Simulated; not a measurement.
# Cs2NaBiBr6: the cost of one run

Computed with an electronic-structure code (reference: DFT PBEsol, plane waves, PAW, scalar-relativistic, no spin polarisation, unless a step's input says otherwise).

## (1) The system as given

It takes space group P1 (No. 1, triclinic). Conventional cell: a = 7.828 Å, b = 7.891 Å, c = 7.902 Å, α = 60.37°, β = 60.33°, γ = 88.81°. Na (site symmetry 1) is surrounded by 6 Br at 2.37 to 3.36 Å. Around Bi (site symmetry 1) lie 6 Br at 2.45 to 3.30 Å. Cs (site symmetry 1) is surrounded by 3 Br at 3.30 to 3.56 Å. Cs (site symmetry 1) has 12 Br at 3.65 to 4.27 Å and 1 Na at 4.19 Å as nearest neighbours. Around Br (site symmetry 1) lie 1 Bi at 2.45 Å. Br (site symmetry 1) is surrounded by 1 Na at 2.37 Å and 1 Bi at 2.85 Å. Around Br (site symmetry 1) lie 1 Na at 2.89 Å and 1 Bi at 3.30 Å and 4 Cs at 3.82 to 4.08 Å. Around Br (site symmetry 1) lie 1 Bi at 2.80 Å and 1 Na at 3.19 Å and 3 Cs at 3.87 to 4.05 Å. Only part of the 10 independent sites is listed.

As a file:

```
CELL_PARAMETERS angstrom
0.08349 5.52169 5.63632
5.77308 0.03508 5.68473
5.71525 5.51226 0.09291
ATOMIC_POSITIONS crystal
Na 0.05715 0.02003 0.98814
Bi 0.48971 0.45710 0.48585
Cs 0.24234 0.19967 0.27004
Cs 0.70632 0.75912 0.76242
Br 0.76648 0.26012 0.26068
Br 0.23244 0.79663 0.24033
Br 0.22442 0.73086 0.78884
Br 0.71511 0.23340 0.76559
Br 0.26423 0.23811 0.72928
Br 0.68298 0.80629 0.26234
```

## (2) Reference

input.yaml

```yaml
crystal:
  lattice:
    - [0.08348667, 5.52168835, 5.6363238]
    - [5.77307934, 0.03508236, 5.6847281]
    - [5.71524695, 5.51226026, 0.09291476]
  atoms:
    - { symbol: Na, position: [0.057155, 0.020032, 0.98814] }
    - { symbol: Bi, position: [0.489708, 0.457101, 0.485851] }
    - { symbol: Cs, position: [0.242339, 0.199667, 0.270043] }
    - { symbol: Cs, position: [0.706316, 0.759118, 0.762418] }
    - { symbol: Br, position: [0.76648, 0.260117, 0.260677] }
    - { symbol: Br, position: [0.23244, 0.79663, 0.240332] }
    - { symbol: Br, position: [0.224422, 0.730857, 0.788842] }
    - { symbol: Br, position: [0.715107, 0.233401, 0.765593] }
    - { symbol: Br, position: [0.264227, 0.238107, 0.729275] }
    - { symbol: Br, position: [0.682983, 0.806287, 0.262345] }
kpoints:
  mp_grid: { grid: [3, 3, 3], shift: [0.0, 0.5, 0.0] }
magnetization:
  spin_polarized: false
scf:
  occupations: { method: fermi_dirac }
hamiltonian:
  pseudopotentials: { kind: paw }
  xc: pbesol
basis:
  ecutwfc: 420
output:
  forces: true
  stress: true
  eigenvalues: true
  write_density: true
  write_potential: true
  elf: true
  volumetric_format: npy
```

Launch:

```sh
dft run input.yaml --threads 1 --pin off --max-ram 2560MiB --backend cpu --events-out ev --progress --plain --runs-dir out
```

**Question.** How long does this run take on 1 thread of Intel Xeon 6975P-C (Granite Rapids), shared host, and how much memory does it need?

About 16 s, with a peak of 0.67 GiB.
